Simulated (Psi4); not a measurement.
# SnO (tin(ii) oxide) at HF/def2-TZVPPD (core potential)

Aim: the vertical electron affinity of SnO (tin(ii) oxide) at HF/def2-TZVPPD (core potential), from 2 runs. Input form: a Python script.

The calculation is run with Psi4 1.11.

1 further run of the same task is left out (set aside as unsound or not needed).

### 1 The structure to begin with

The species is SnO (2 atoms), meant as a singlet with charge 0. As SMILES, `[O]=[Sn]`. The coordinates come from a PBE0-D4/def2-TZVP relaxation.

Bond lengths: O1–Sn2 1.818 Å.

### 2 A single-point energy at HF/def2-TZVPPD (core potential)

job.py reads:

```python
import psi4

psi4.set_memory('1600 MB')
psi4.set_num_threads(1)
psi4.core.set_output_file('output.dat', False)

mol = psi4.geometry("""
0 1
O      0.000000     0.000000    -0.007080
Sn     0.000000     0.000000     1.810660
symmetry c1
""")

psi4.set_options({
    'reference': 'rhf',
    'puream': True,
    'e_convergence': 1e-09,
    'd_convergence': 1e-08,
    'scf_type': 'pk',
})

e_tot, wfn = psi4.energy('scf/def2-TZVPPD', return_wfn=True)
psi4.oeprop(wfn, 'MULLIKEN_CHARGES', 'MAYER_INDICES', 'WIBERG_LOWDIN_INDICES', title='SCF')
print('E =', round(e_tot, 9))
for k, v in sorted(psi4.core.scalar_variables().items()):
    print(f'{k:45s} {v:18.10f}')
```

Command:

```
$ python job.py
```

output.dat:

```text
[...]
    !!!  WARNING: ECP capability is in beta. Please check occupations closely.  !!!
[...]
  Running in c1 symmetry.
[...]
  Nuclear repulsion =   51.236804536358335
[...]
  Multiplicity = 1
[...]
  Nalpha       = 15
  Nbeta        = 15
[...]
    Number of basis functions: 96
[...]
   @RHF iter   1:  -287.90120448890923   -1.58553e+00   8.82298e-03 DIIS/ADIIS
[...]
   @RHF iter  14:  -288.22020241132628   -5.34328e-12   3.29147e-09 DIIS
[...]
    Orbital Energies [Eh]
    ---------------------
    Doubly Occupied:
       1A    -20.499704     2A     -5.882866     3A     -4.074518
       4A     -4.074518     5A     -4.060864     6A     -1.358906
       7A     -1.344324     8A     -1.344324     9A     -1.331115
      10A     -1.331115    11A     -1.145854    12A     -0.556182
      13A     -0.404810    14A     -0.404810    15A     -0.384241
[...]
  @RHF Final Energy:  -288.22020241132628
   => Energetics <=
    Nuclear Repulsion Energy =             51.2368045363583349
    One-Electron Energy =                -582.5177144656529435
    Two-Electron Energy =                 243.0607075179683250
    Total Energy =                       -288.2202024113262269
[...]
 Multipole Moments:
 ------------------------------------------------------------------------------------
     Multipole            Electronic (a.u.)      Nuclear  (a.u.)        Total (a.u.)
 ------------------------------------------------------------------------------------
 L = 1.  Multiply by 2.5417464519 to convert [e a0] to [Debye]
 Dipole X            :         -0.0000000            0.0000000           -0.0000000
 Dipole Y            :          0.0000003            0.0000000            0.0000003
 Dipole Z            :         17.4380474          -15.3512859            2.0867614
 Magnitude           :                                                    2.0867614
[...]
  Mulliken Charges: (a.u.)
   Center  Symbol    Alpha    Beta     Spin     Total
       1     O     4.44896  4.44896  0.00000 -0.89791
       2    SN    10.55104 10.55104  0.00000  0.89791
   Total alpha = 15.00000, Total beta = 15.00000, Total charge = -0.00000
  Mayer Bond Indices:
[...]
```

Standard output:

```text
E = -288.220202411
CURRENT ENERGY                                   -288.2202024113
CURRENT REFERENCE ENERGY                         -288.2202024113
DD SOLVATION ENERGY                                 0.0000000000
HF KINETIC ENERGY                                 157.3760327572
HF POTENTIAL ENERGY                              -445.5962351686
HF TOTAL ENERGY                                  -288.2202024113
HF VIRIAL RATIO                                     2.8314110310
NUCLEAR REPULSION ENERGY                           51.2368045364
ONE-ELECTRON ENERGY                              -582.5177144657
PCM POLARIZATION ENERGY                             0.0000000000
PE ENERGY                                           0.0000000000
SCF ITERATION ENERGY                             -288.2202024113
SCF ITERATIONS                                     14.0000000000
SCF TOTAL ENERGY                                 -288.2202024113
TWO-ELECTRON ENERGY                               243.0607075180
```

Run time: 2.9 s. Hardware: 1 thread of Intel Xeon 6975P-C (Granite Rapids), shared host; peak memory 0.37 GiB.

### 3 The doublet anion: energy and gradient at UHF/def2-TZVPPD (core potential)

osn.xyz reads:

```xyz
2
OSn
O      0.000000     0.000000    -0.007080
Sn     0.000000     0.000000     1.810660
```

run.py reads:

```python
import psi4

psi4.set_memory(1600000000)
psi4.set_num_threads(1)
psi4.set_output_file('output.dat', False)

with open('osn.xyz') as f:
    atoms = ''.join(f.readlines()[2:])
molecule = psi4.geometry('-1 2\n' + atoms + 'symmetry c1\nno_reorient\nno_com')

psi4.set_options(dict(reference='uhf', puream=True, e_convergence=1e-09, d_convergence=1e-08, scf_type='pk', maxiter=100))

energy_value, wavefunction = psi4.gradient("hf/def2-TZVPPD", molecule=molecule, return_wfn=True)
psi4.oeprop(wavefunction, "MULLIKEN_CHARGES", "MAYER_INDICES", "WIBERG_LOWDIN_INDICES")
print('gradient / Eh bohr^-1')
print(energy_value.np.round(6))
print(f'energy = {wavefunction.energy():.10f} Eh')
```

Command:

```
$ python run.py
```

output.dat (excerpt; [...] marks lines left out):

```text
[...]
    !!!  WARNING: ECP capability is in beta. Please check occupations closely.  !!!
[...]
  Running in c1 symmetry.
[...]
  Nuclear repulsion =   51.236804536358335
[...]
  Multiplicity = 2
[...]
  Nalpha       = 16
  Nbeta        = 15
[...]
    Number of basis functions: 96
[...]
   @UHF iter   1:  -287.82322036855680   -1.51534e+00   9.56694e-03 DIIS/ADIIS
[...]
   @UHF iter  23:  -288.22979850590377   -6.36646e-12   6.03556e-09 DIIS
[...]
   @S^2 Observed:                7.734405829E-01
[...]
  @UHF Final Energy:  -288.22979850590377
   => Energetics <=
    Nuclear Repulsion Energy =             51.2368045363583349
    One-Electron Energy =                -589.5175291461698635
    Two-Electron Energy =                 250.0509261039077273
    Total Energy =                       -288.2297985059037728
  UHF NO Occupations:
  HONO-2 :   14  A 1.9970208
  HONO-1 :   15  A 1.9924945
[...]
 Multipole Moments:
 ------------------------------------------------------------------------------------
     Multipole            Electronic (a.u.)      Nuclear  (a.u.)        Total (a.u.)
 ------------------------------------------------------------------------------------
 L = 1.  Multiply by 2.5417464519 to convert [e a0] to [Debye]
 Dipole X            :          0.0000004            0.0000000            0.0000004
 Dipole Y            :          0.0000012            0.0000000            0.0000012
 Dipole Z            :        -76.7594986           75.1692991           -1.5901995
 Magnitude           :                                                    1.5901995
[...]
  -Total Gradient:
     Atom            X                  Y                   Z
    ------   -----------------  -----------------  -----------------
       1        0.000000000749     0.000000006234     0.020698246395
       2       -0.000000000749    -0.000000006234    -0.020698246394
[...]
  Mulliken Charges: (a.u.)
   Center  Symbol    Alpha    Beta     Spin     Total
       1     O     4.54767  4.47675  0.07092 -1.02442
       2    SN    11.45233 10.52325  0.92908  0.02442
   Total alpha = 16.00000, Total beta = 15.00000, Total charge = -1.00000
  Mayer Bond Indices:
  Total Bond Index:
  Irrep: 1 Size: 2 x 2
                 1                   2
[...]
```

Standard output:

```text
gradient / Eh bohr^-1
[[ 0.        0.        0.020698]
 [-0.       -0.       -0.020698]]
energy = -288.2297985059 Eh
```

It took 7.8 s on 1 thread of Intel Xeon 6975P-C (Granite Rapids), shared host; peak memory 0.35 GiB.

### 4 Summary of results

Level: HF/def2-TZVPPD (core potential).

| quantity | value |
| --- | --- |
| singlet SnO: total energy | -288.22020 Eh |
| singlet SnO: dipole moment | 5.30 D |
| singlet SnO: HOMO energy | -10.46 eV |
| singlet SnO: LUMO energy | 0.14 eV |
| singlet SnO: HOMO–LUMO gap | 10.59 eV |
| doublet anion: total energy | -288.22980 Eh |
| doublet anion: HOMO energy (highest over α and β) | -0.71 eV |
| doublet anion: LUMO energy (lowest over α and β) | 5.13 eV |
| doublet anion: ⟨S²⟩ | 0.773 |
| doublet anion: largest force on an atom | 1.064 eV/Å |
| vertical electron affinity (to the doublet anion) | 0.261 eV |

**Reading.** At fixed nuclei the extra electron is bound by 0.26 eV (25.2 kJ/mol).
